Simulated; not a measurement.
# CH4AlBrOS: vertical energies of changing the electron count in Python

What does it cost to change the electron count of CH4AlBrOS? The task is vertical energies of changing the electron count, for CH4AlBrOS. SMILES: C[O][Al]([SH])[Br].

Computed with the Python package of the program. Level of theory: MP2/def2-SVPD.

**1. The structure**

Bond lengths: C1–O2 1.401 Å, O2–Al3 1.872 Å, Al3–S4 2.202 Å, Al3–Br5 2.383 Å, C1–H6 1.158 Å, C1–H7 1.125 Å, C1–H8 1.046 Å, S4–H9 1.434 Å. Angles: C1–O2–Al3 111.4°, O2–C1–H6 107.8°, O2–C1–H7 109.3°, O2–C1–H8 110.6°, H6–C1–H7 107.7°, H6–C1–H8 111.5°, H7–C1–H8 109.8°, O2–Al3–S4 120.0°, O2–Al3–Br5 119.1°, S4–Al3–Br5 120.9°, Al3–S4–H9 92.8°.

No structure file is read: the coordinates are typed or built in the script.

**2. Script**

Input file ip_ch4albros.py:

```python
import dft


def total_energy(molecule, charge=0, unpaired=0):
    calc = (
        molecule.calculation()
        .basis(gaussian="def2-SVPD")
        .correlation("mp2")
    )
    if charge:
        calc = calc.charge(charge)
    if unpaired:
        calc = calc.spin("collinear", total=unpaired)
    report = calc.run(threads=1, backend="cpu").report
    if report["published_state_doubts"]:
        print("  doubts:", report["published_state_doubts"])
    return report["free_energy_ev"]

molecule = (
    dft.Crystal.molecule()
    .atom("C", (0.3666, -1.511, -0.0806))
    .atom("O", (1.0957, -0.4736, 0.5146))
    .atom("Al", (0.38, 1.2008, 0.0797))
    .atom("S", (-1.1168, 2.1353, 1.3966))
    .atom("Br", (1.1541, 2.3189, -1.8769))
    .atom("H", (-0.7299, -1.4261, 0.2812))
    .atom("H", (0.3698, -1.3753, -1.1978))
    .atom("H", (0.7808, -2.4395, 0.1645))
    .atom("H", (-2.2118, 1.5242, 0.7017))
)

parent = total_energy(molecule, 0, 0)
cation = total_energy(molecule, 1, 1)
print(f"E(N)   = {parent:.5f} eV")
print(f"E(N-1) = {cation:.5f} eV  (1 unpaired)")
print(f"vertical ionisation energy {cation - parent:.3f} eV")
anion = total_energy(molecule, -1, 1)
print(f"E(N+1) = {anion:.5f} eV  (1 unpaired)")
print(f"vertical electron affinity {parent - anion:.3f} eV" + ("" if anion < parent else " (unbound in this basis)"))
print(f"fundamental gap IP - EA = {cation + anion - 2 * parent:.3f} eV")
```

**3. The calls as engine input**

The package turns the script's settings into the engine's input (first run):

```yaml
crystal:
  periodic: [false, false, false]
  atoms:
    - { symbol: C, position_ang: [0.3666, -1.511, -0.0806] }
    - { symbol: O, position_ang: [1.0957, -0.4736, 0.5146] }
    - { symbol: Al, position_ang: [0.38, 1.2008, 0.0797] }
    - { symbol: S, position_ang: [-1.1168, 2.1353, 1.3966] }
    - { symbol: Br, position_ang: [1.1541, 2.3189, -1.8769] }
    - { symbol: H, position_ang: [-0.7299, -1.4261, 0.2812] }
    - { symbol: H, position_ang: [0.3698, -1.3753, -1.1978] }
    - { symbol: H, position_ang: [0.7808, -2.4395, 0.1645] }
    - { symbol: H, position_ang: [-2.2118, 1.5242, 0.7017] }
basis:
  gaussian:
    orbitals: def2-SVPD
correlation:
  method: mp2
```

**4. The run**

Started as:

```bash
python ip_ch4albros.py
```

Log:

```text
E(N)   = -90539.03405 eV
E(N-1) = -90528.62801 eV  (1 unpaired)
vertical ionisation energy 10.406 eV
E(N+1) = -90539.14570 eV  (1 unpaired)
vertical electron affinity 0.112 eV
fundamental gap IP - EA = 10.294 eV
```

It took 2.1 min on 1 thread of Arm Neoverse V2, shared host; peak memory 0.8 GiB.

**5. Inputs of later runs**

The engine's inputs for the other runs:

Run 2, against run 1:

```diff
@@ -15,0 +16,4 @@
+magnetization:
+  spin_polarized: true
+  initial_magnetization: 1.0
+total_charge: 1.0
```

Run 3, against run 1:

```diff
@@ -15,0 +16,4 @@
+magnetization:
+  spin_polarized: true
+  initial_magnetization: 1.0
+total_charge: -1.0
```

**6. The runs side by side**

The 3 runs, in the order started:

```
run                system  unpaired or total moment  energy (eV)  <S²>  iterations in all  CPU time (s)
  1             CH4AlBrOS                   not set  -90539.0341  0.00                 14           7.3
  2  CH4AlBrOS, charge +1                         1  -90528.6280  0.76                 99            70
  3  CH4AlBrOS, charge -1                         1  -90539.1457  0.76                 59            47
```

Totals carry meaning only in balanced differences at one level of theory.

**7. Summary of results**

```
                  quantity      value
vertical ionisation energy  10.406 eV
vertical electron affinity   0.112 eV
             runs compared          3
```

What this shows: The ionisation energy is a difference of two total energies at the neutral geometry. The anion lies below the neutral molecule at this geometry. At this unrelaxed geometry removing an electron costs 10.41 eV and adding one releases 0.11 eV. The geometry is a force-field or estimated start, not a minimum of this method, and the basis set is short of its limit. All parts are taken at fixed geometry, without zero-point energy. At an unrelaxed start these energies can be a whole eV from those at the minimum, and a small affinity can change sign.
